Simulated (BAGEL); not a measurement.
# CH3F2Si (SMILES C[Si](F)F) at UHF/6-31G(d) (density fitting with qzvpp-jkfit, spherical functions)

Aim: the energy change on altering one bond length of CH3F2Si at UHF/6-31G* (density fitting with qzvpp-jkfit, spherical functions), from 2 runs. 

The calculation is run with BAGEL 1.2.2.

### 1 The system as given

The species is CH3F2Si (7 atoms), meant as a doublet with charge 0. As SMILES, `C[Si](F)F`. The coordinates come from a PBE0-D4/def2-TZVP relaxation.

Bond lengths: C1–Si2 1.860 Å, Si2–F3 1.598 Å, Si2–F4 1.598 Å, C1–H5 1.091 Å, C1–H6 1.091 Å, C1–H7 1.094 Å. Angles: C1–Si2–F3 108.7°, C1–Si2–F4 108.7°, F3–Si2–F4 106.1°, Si2–C1–H5 110.5°, Si2–C1–H6 110.5°, Si2–C1–H7 108.7°, H5–C1–H6 109.0°, H5–C1–H7 109.0°, H6–C1–H7 109.0°.

### 2 A single-point energy at UHF/6-31G(d) (density fitting with qzvpp-jkfit, spherical functions)

input.json

```json
{ "bagel" : [

{
  "title" : "molecule",
  "basis" : "6-31gs.json",
  "df_basis" : "qzvpp-jkfit",
  "angstrom" : true,
  "geometry" : [
    { "atom" : "C", "xyz" : [      -0.274200,       0.729000,      -0.218000 ] },
    { "atom" : "Si", "xyz" : [       0.785100,      -0.790400,      -0.045500 ] },
    { "atom" : "F", "xyz" : [       1.077400,      -1.037600,       1.505800 ] },
    { "atom" : "F", "xyz" : [      -0.050900,      -2.056800,      -0.546000 ] },
    { "atom" : "H", "xyz" : [      -0.539200,       0.893800,      -1.263500 ] },
    { "atom" : "H", "xyz" : [       0.252700,       1.607700,       0.157300 ] },
    { "atom" : "H", "xyz" : [      -1.189800,       0.586300,       0.364200 ] }
  ]
},

{ "title" : "uhf", "nopen" : 1 },

{ "title" : "print", "file" : "orbitals.molden", "orbitals" : true }

]}
```

The basis set 6-31G* is read from a file made from the Basis Set Exchange's data (not shown).

On the command line:

```
$ BAGEL_NUM_THREADS=1 BAGEL input.json > input.out
```

Standard output:

```text
* using 1 threads per process

  ===============================================================
  ===============================================================

  *** Geometry ***

  { "atom" : "C", "xyz" : [     -0.518163,      1.377610,     -0.411960 ] },
  { "atom" : "Si", "xyz" : [      1.483624,     -1.493640,     -0.085983 ] },
  { "atom" : "F", "xyz" : [      2.035991,     -1.960780,      2.845550 ] },
  { "atom" : "F", "xyz" : [     -0.096187,     -3.886789,     -1.031790 ] },
  { "atom" : "H", "xyz" : [     -1.018940,      1.689037,     -2.387669 ] },
  { "atom" : "H", "xyz" : [      0.477534,      3.038113,      0.297254 ] },
  { "atom" : "H", "xyz" : [     -2.248396,      1.107946,      0.688238 ] },

  Number of auxiliary basis functions:      411

  Since a DF basis is specified, we compute 2- and 3-index integrals:
    o Being stored without compression. Storage requirement is 0.014 GB

  Number of basis functions:       66
  Number of electrons      :       41

    * METHOD: MOLECULE                             0.39

  *** Open-shell HF ***

  === Nuclear Repulsion ===
   171.9028326721

      * DIIS with orbital gradients will be used.

  === UHF iteration (6-31gs.json) ===
      0       -527.25512675          0.05003873           0.14
      1       -527.41884975          0.03133128           0.16
      2       -527.47087707          0.01867496           0.17
      3       -527.49941105          0.00111108           0.16
      4       -527.49990335          0.00043514           0.14
      5       -527.49998663          0.00015810           0.14
      6       -527.50001416          0.00005131           0.15
      7       -527.50001847          0.00001569           0.16
      8       -527.50001910          0.00000488           0.14
      9       -527.50001920          0.00000171           0.14
     10       -527.50001922          0.00000091           0.15
     11       -527.50001922          0.00000042           0.14
     12       -527.50001923          0.00000012           0.15
     13       -527.50001923          0.00000004           0.14
     14       -527.50001923          0.00000002           0.14
     15       -527.50001923          0.00000001           0.14
    * SCF iteration converged.

    * S^2 (UHF) is 0.7532

    * Permanent dipole moment:
           (   -0.076237,    -0.781572,     0.429977) a.u.

    * METHOD: UHF                                  2.67

    * METHOD: PRINT                                0.01

  ===============================================================
```

Run time: 3.9 s. Hardware: 1 thread of Intel Xeon at 2.50GHz (Skylake/Cascade Lake), shared host.

### 3 The distorted shape

job.json

```json
{ "bagel" : [

{
  "title" : "molecule",
  "basis" : "6-31gs.json",
  "df_basis" : "qzvpp-jkfit",
  "angstrom" : "true",
  "geometry" : [
    { "atom" : "C", "xyz" : [   -0.433116,    0.956941,   -0.243878 ] },
    { "atom" : "Si", "xyz" : [    0.785100,   -0.790400,   -0.045500 ] },
    { "atom" : "F", "xyz" : [    1.077400,   -1.037600,    1.505800 ] },
    { "atom" : "F", "xyz" : [   -0.050900,   -2.056800,   -0.546000 ] },
    { "atom" : "H", "xyz" : [   -0.698116,    1.121741,   -1.289378 ] },
    { "atom" : "H", "xyz" : [    0.093784,    1.835641,    0.131422 ] },
    { "atom" : "H", "xyz" : [   -1.348716,    0.814241,    0.338322 ] }
  ]
},
{ "title" : "uhf", "nopen" : 1 },
{ "title" : "print", "file" : "orbitals.molden", "orbitals" : "true" }

]}
```

The basis set 6-31G* is read from a file made from the Basis Set Exchange's data (not shown).

On the command line:

```
$ BAGEL_NUM_THREADS=1 BAGEL job.json > job.out
```

Standard output:

```text
* using 1 threads per process

  ===============================================================
  ===============================================================

  *** Geometry ***

  { "atom" : "C", "xyz" : [     -0.818471,      1.808356,     -0.460863 ] },
  { "atom" : "Si", "xyz" : [      1.483624,     -1.493640,     -0.085983 ] },
  { "atom" : "F", "xyz" : [      2.035991,     -1.960780,      2.845550 ] },
  { "atom" : "F", "xyz" : [     -0.096187,     -3.886789,     -1.031790 ] },
  { "atom" : "H", "xyz" : [     -1.319248,      2.119783,     -2.436571 ] },
  { "atom" : "H", "xyz" : [      0.177226,      3.468859,      0.248352 ] },
  { "atom" : "H", "xyz" : [     -2.548704,      1.538692,      0.639336 ] },

  Number of auxiliary basis functions:      411

  Since a DF basis is specified, we compute 2- and 3-index integrals:
    o Being stored without compression. Storage requirement is 0.014 GB

  Number of basis functions:       66
  Number of electrons      :       41

    * METHOD: MOLECULE                             0.44

  *** Open-shell HF ***

  === Nuclear Repulsion ===
   165.7276819609

      * DIIS with orbital gradients will be used.

  === UHF iteration (6-31gs.json) ===
      0       -527.22915007          0.05095119           0.18
      1       -527.39651449          0.03221263           0.18
      2       -527.45212604          0.01929049           0.16
      3       -527.48267050          0.00111386           0.14
      4       -527.48330825          0.00047189           0.13
      5       -527.48341197          0.00017146           0.14
      6       -527.48344159          0.00006526           0.15
      7       -527.48344861          0.00002519           0.13
      8       -527.48345086          0.00001036           0.14
      9       -527.48345171          0.00000493           0.12
     10       -527.48345194          0.00000306           0.14
     11       -527.48345204          0.00000152           0.16
     12       -527.48345207          0.00000041           0.15
     13       -527.48345207          0.00000019           0.16
     14       -527.48345207          0.00000009           0.15
     15       -527.48345207          0.00000004           0.16
     16       -527.48345207          0.00000002           0.16
     17       -527.48345207          0.00000002           0.15
     18       -527.48345207          0.00000001           0.14
     19       -527.48345207          0.00000001           0.14
    * SCF iteration converged.

    * S^2 (UHF) is 0.7638

    * Permanent dipole moment:
           (   -0.134686,    -0.666408,     0.404973) a.u.

    * METHOD: UHF                                  3.32

    * METHOD: PRINT                                0.01

  ===============================================================
```

Run time: 4.5 s. Hardware: 1 thread of Intel Xeon at 2.50GHz (Skylake/Cascade Lake), shared host.

### 4 What came out

At UHF/6-31G* (density fitting with qzvpp-jkfit, spherical functions):

| quantity | value |
| --- | --- |
| first shape: total energy | -527.50002 Eh |
| first shape: dipole moment | 2.28 D |
| first shape: ⟨S²⟩ | 0.753 |
| distorted shape: total energy | -527.48345 Eh |
| distorted shape: dipole moment | 2.01 D |
| distorted shape: ⟨S²⟩ | 0.764 |
| energy change with the C1–Si2 bond stretched from 1.860 to 2.139 Å | 0.451 eV |

**Reading.** With the C1–Si2 bond stretched from 1.860 to 2.139 Å the energy rises by 0.45 eV (43.5 kJ/mol). The first shape isn't relaxed at this level, so the change isn't measured from a minimum.
